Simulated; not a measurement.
# Pb: from a guess to a relaxed structure, part 2 of 2

Aim: relax a trial structure of Pb and see where it ends.

DFT PBE, scalar-relativistic, plane waves, PAW. Earlier steps stand in the parts before.

## Step 4: Final relaxation

The end of the coarse run is the new start.

Contents of input.yaml:

```yaml
crystal:
  lattice:
    - [5.1632757951, 2.766e-07, 0.0]
    - [-2.5816381371, 4.471527867, 0.0]
    - [0.0, 0.0, 23.8]
  atoms:
    - { symbol: Pb, position: [0.6666666667, 0.3333333333, 0.2941176471] }
    - { symbol: Pb, position: [0.3333333333, 0.6666666667, 0.2941176471] }
  periodic: [true, true, false]
basis:
  ecutwfc: 420
kpoints:
  mp_grid: { grid: [12, 12, 1] }
hamiltonian:
  xc: pbe
scf:
  occupations: { method: gaussian, width: 0.1 }
output:
  forces: true
  stress: true
  eigenvalues: true
  write_density: true
  write_potential: true
  elf: true
  volumetric_format: npy
relax:
  adjacent_minimum: "off"
  f_tol: 0.01
  max_steps: 80
  cell: { stress_2d_tol: 0.02 }
```

Run with:

```bash
$ dft run input.yaml --threads 1 --pin off --max-ram 2048MiB --backend cpu --events-out ev --progress --plain --runs-dir out
```

What it wrote, shortened:

```text
Warning: RAYON_NUM_THREADS=1 ignored (pool sized by the plan → 1); use --threads N
[...]
Pseudopotentials: kind: paw
Pseudopotential: Pb, paw, valence charge 14, recommended cutoff 420 eV (normal), Pb.paw
Functional definition: PBE
[...]
Crystal: 2 atoms, lattice volume = 549.488 Å³
Basis set: ecut = 420 eV, 10765 PW (Γ), exchange–correlation on 72×72×320 points (8 copies of the dense FFT grid, shifted against one another)
Bands: 18, of which v1, the nominal top of the filled ones, is band 14 counted from 1 (13 counted from 0)
Symmetry: 24 space group operations
Space group: P6/mmm (ITA 191), of the structure as read, at distance tolerance 8.2e-5 Å
k-points: 19 of 144
[...]
SCF iter   1: F=—  HF=-23811.261817 eV  |F-HF|=—  |Δ(HF+E_count)|=         —  Δρ=1.92e-3  dr2=5.86e-2  ethr=1.77e-3  ⟨swp⟩=11.8  Hψ=2762  notcnv=0
[...]
       -0.017242       0.000000       0.000000
        0.000000      -0.017242       0.000000
        0.000000       0.000000       0.000000
  P = ½ c Tr σ = -0.0172 N/m
--- Band table (eV; the first three rows and the last of 19) ---
  k-point 0: bands = ["-21.5007", "-21.4567", "-21.4567", "-21.3725", "-21.3725", "-21.1886", "-21.1886", "-21.1344", "-21.1344", "-21.0810", "-14.5526", "-9.2231", "-5.6484", "-5.0211", "-5.0211", "-1.2884", "-1.2884", "-1.1487"]
[...]
  ° read free of the cell's end (the report's vacuum.weakly_bound_levels)
--- Relaxed structure (2 steps of the walk, 2 accepted, 1 SCFs on fresh bases) ---
  F+E_penalty+E_count = -23811.24783247 eV   max|allowed force component| = 5.089e-17 eV/Å   (the final SCF, on the basis selected at the relaxed cell)
  cell:  # Å, volume = 549.0321 Å³
    - [5.1611331284056385, 2.764894714337348e-7, 0.0]
    - [-2.580566803649725, 4.469672263268001, 0.0]
    - [0.0, 0.0, 23.8]
  atoms:
    - { symbol: Pb, position: [0.6666666666666665, 0.33333333333333326, 0.29411764710000005] }
    - { symbol: Pb, position: [0.3333333333333332, 0.6666666666666664, 0.29411764710000005] }
```

It took 46 s on 1 thread of Arm Neoverse V1, shared host; peak memory 0.64 GiB.

The steps of the relaxation:

```tsv
step	energy from step 1 (eV/cell)	largest force component (eV/Å)	area (Å²)
1	0.0000	0.0000	23.088
2	0.0000	0.0000	23.069
3	0.0000	0.0000	23.069
```

Step 1 is the start. The plane-wave basis is chosen anew at step 3, where the geometry repeats and the energy can jump.

```tsv
	before	after
a (Å)	5.163	5.161
b (Å)	5.163	5.161
γ (°)	120.0	120.0
area (Å²/atom)	11.54	11.53
thickness between outermost nuclei (Å)	0.00	0.00
shortest distance (Å)	2.981	2.980
layer group	p6/mmm (No. 80)	p6/mmm (No. 80)
```

Density in a lattice plane of the grid's cell (edges 5.16 and 5.16 Å, at 0.294 of the third edge), which holds Pb.

Ten even steps from ' ' (0.01 e/Å³) to '@' (9.67 e/Å³):
```
                                                
                                                
                  ........                      
              ..::----::..                      
            ::--++**++--..                      
          ::==##@@%%**--..                      
        ..--**@@@@%%==::..                      
        ..--**##**==::..                        
        ..--====--::..                          
        ..........              ..........      
                            ..::--====--..      
                          ..::==**##**--..      
                        ..::==%%@@@@**--..      
                        ..--**%%@@##==::        
                        ..--++**++--::          
                        ..::----::..            
                        ........                
                                                
                                                
                                                
```
Columns run along the first of these edges and rows up along the second, over one cell in 24 and 20 even steps from the bottom left corner. Atoms in the plane (fractional): Pb at (0.67, 0.33), Pb at (0.33, 0.67).

ELF in the same plane.

Ten even steps from ' ' (0.00) to '@' (0.42):
```
      ..::==++##%%%%%%%%%%%%%%%%##++--::..      
    ..::==**##%%%%%%%%%%%%%%%%%%##++--::..      
....::==##%%%%@@@@@@%%%%@@@@@@%%##++--::..      
::--++##%%@@@@%%**++++**@@@@@@%%##++--::::......
==++##%%@@@@##==......==%%@@@@%%##++==----------
**##%%%%@@##--        ==@@@@%%%%##**++++****++++
##%%%%%%%%++..      ::##@@%%%%%%######%%%%%%####
%%%%%%%%##==..    ::**%%%%%%%%%%%%%%%%@@@@%%%%%%
@@%%%%%%%%++----++##%%%%%%@@%%%%%%@@@@@@@@%%%%%%
@@%%%%%%@@%%%%%%@@%%%%%%@@%%%%%%@@%%%%%%@@%%%%%%
@@%%%%%%@@@@@@@@%%%%%%@@%%%%%%##++----++%%%%%%%%
%%%%%%%%@@@@%%%%%%%%%%%%%%%%**::    ..==##%%%%%%
######%%%%%%######%%%%%%@@##::      ..++%%%%%%%%
**++++****++++**##%%%%@@@@==        --##@@%%%%##
==----------==++##%%@@@@%%==......==##@@@@%%##++
::......::::--++##%%@@@@@@**++++**%%@@@@%%##++--
..      ..::--++##%%@@@@@@%%%%@@@@@@%%%%##==::..
        ..::--++##%%%%%%%%%%%%%%%%%%##**==::..  
        ..::--++##%%%%%%%%%%%%%%%%##++==::..    
        ..::==++##%%@@@@@@@@@@%%##++==::..      
```
Columns run along the first of these edges and rows up along the second, over one cell in 24 and 20 even steps from the bottom left corner. Atoms in the plane (fractional): Pb at (0.67, 0.33), Pb at (0.33, 0.67).

Both are smooth fields of the valence electrons: close to the nuclei they are not physical.

## Step 5: What came out

This closing draws on all 2 parts. Changes of volume or cell count from the first structure of part 1.

| quantity | value |
| --- | --- |
| symmetry at the end (tolerance 0.05 Å) | layer group p6/mmm (No. 80) |
| relaxed cell | a = 5.161 Å, b = 5.161 Å, γ = 120.0° |
| area | 11.53 Å²/atom |
| thickness between outermost nuclei | 0.00 Å |
| energy over the standard state | +0.79 eV/atom |
| gap on the mesh | none (metal) |

In words: The layer group p6/mmm (No. 80) is kept, and the area per atom shrinks by 8.3 % from the first guess. It lies above the element's standard state, so it is metastable at best. No finished test with a distortion of lower symmetry is shown, so the end may be a saddle point. The runs treat Pb without spin-orbit coupling.
